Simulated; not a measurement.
# LaLu2N3: from a guess to a relaxed structure

The task: take a trial cell of LaLu2N3 to zero force and stress.

Computed with an electronic-structure code (DFT PBE, scalar-relativistic, plane waves, PAW, unless a step's input says otherwise).

1 further run of the same task is left out (it didn't finish).

**1. The system as given**

Symmetry: P6/mmm, No. 191, hexagonal system. Conventional cell: a = 5.494 Å, b = 5.494 Å, c = 4.263 Å, α = 90.00°, β = 90.00°, γ = 120.00°. La (site symmetry 6/mmm) is surrounded by 6 Lu at 3.17 Å and 12 N at 3.48 Å. Lu (site symmetry -6m2) is surrounded by 6 N at 2.66 Å. Around N (site symmetry mmm) lie 4 Lu at 2.66 Å and 4 La at 3.48 Å.

Coordinates:

```
La Lu N
1.0
     5.49448    0.00000    0.00000
    -2.74724    4.75836    0.00000
     0.00000    0.00000    4.26285
La Lu N
1 2 3
Direct
  0.00000 0.00000 0.00000
  0.33333 0.66667 0.00000
  0.66667 0.33333 0.00000
  0.50000 0.00000 0.50000
  0.50000 0.50000 0.50000
  0.00000 0.50000 0.50000
```

Recipe of the guess: species swapped into a database cell of SmAl3Pd2 (P6/mmm, No. 191), with La on the Sm sites, N on the Al sites and Lu on the Pd sites. Lengths come from tabulated atomic sizes and are only a guess.

**2. A first look at the guess**

Contents of input.yaml:

```yaml
crystal:
  lattice:
    - [5.49447577, 0.0, 0.0]
    - [-2.74723789, 4.7583556, 0.0]
    - [0.0, 0.0, 4.2628452]
  atoms:
    - { symbol: La, position: [0.0, 0.0, 0.0] }
    - { symbol: Lu, position: [0.33333333, 0.66666667, 0.0] }
    - { symbol: Lu, position: [0.66666667, 0.33333333, 0.0] }
    - { symbol: "N", position: [0.5, 0.0, 0.5] }
    - { symbol: "N", position: [0.5, 0.5, 0.5] }
    - { symbol: "N", position: [0.0, 0.5, 0.5] }
basis:
  ecutwfc: 420
kpoints:
  mp_grid: { grid: [6, 6, 4] }
hamiltonian:
  xc: pbe
scf:
  occupations: { method: gaussian, width: 0.1 }
  lower_state_search: "off"
output:
  forces: true
  stress: true
  eigenvalues: true
```

Run with:

```
$ dft run input.yaml --threads 1 --pin off --max-ram 2560MiB --backend cpu --events-out ev --progress --plain --runs-dir out
```

Standard output (excerpt; [...] marks lines left out):

```text
[...]
SCF converged after 9 iterations
Free energy (F): -36862.913821 eV
[...]
E sigma→0 (E₀):  -36862.893895 eV
Entropy (-TS):   -0.039853 eV (-6.642 meV/atom)
Fermi energy:    12.162343 eV
[...]
--- Forces (eV/Å), atoms counted from 1 ---
  atom   1  La    -0.00000000     0.00000000     0.00000000
  atom   2  Lu     0.00000000    -0.00000000     0.00000000
  atom   3  Lu     0.00000000     0.00000000     0.00000000
  atom   4  N     -0.00000000     0.00000000     0.00000000
  atom   5  N     -0.00000000     0.00000000     0.00000000
  atom   6  N     -0.00000000    -0.00000000     0.00000000
[...]
--- Stress (GPa, compression-positive) ---
        3.811165      -0.000000       0.000000
        0.000000       3.811165       0.000000
        0.000000       0.000000     -43.587494
  P = ⅓ Tr σ = -11.9884 GPa (-119.884 kbar)
--- Band table (eV; the first three rows and the last of 21) ---
[...]
```

Run time: 8.6 s. Hardware: 1 thread of Arm Neoverse V2, shared host; peak memory 0.43 GiB.

The probe gives pressure -12.0 GPa, largest force 0.00 eV/Å, gap on this mesh none (metal). A guess like this is first relaxed loosely on the coarse mesh.

[end of part 1 of 3]
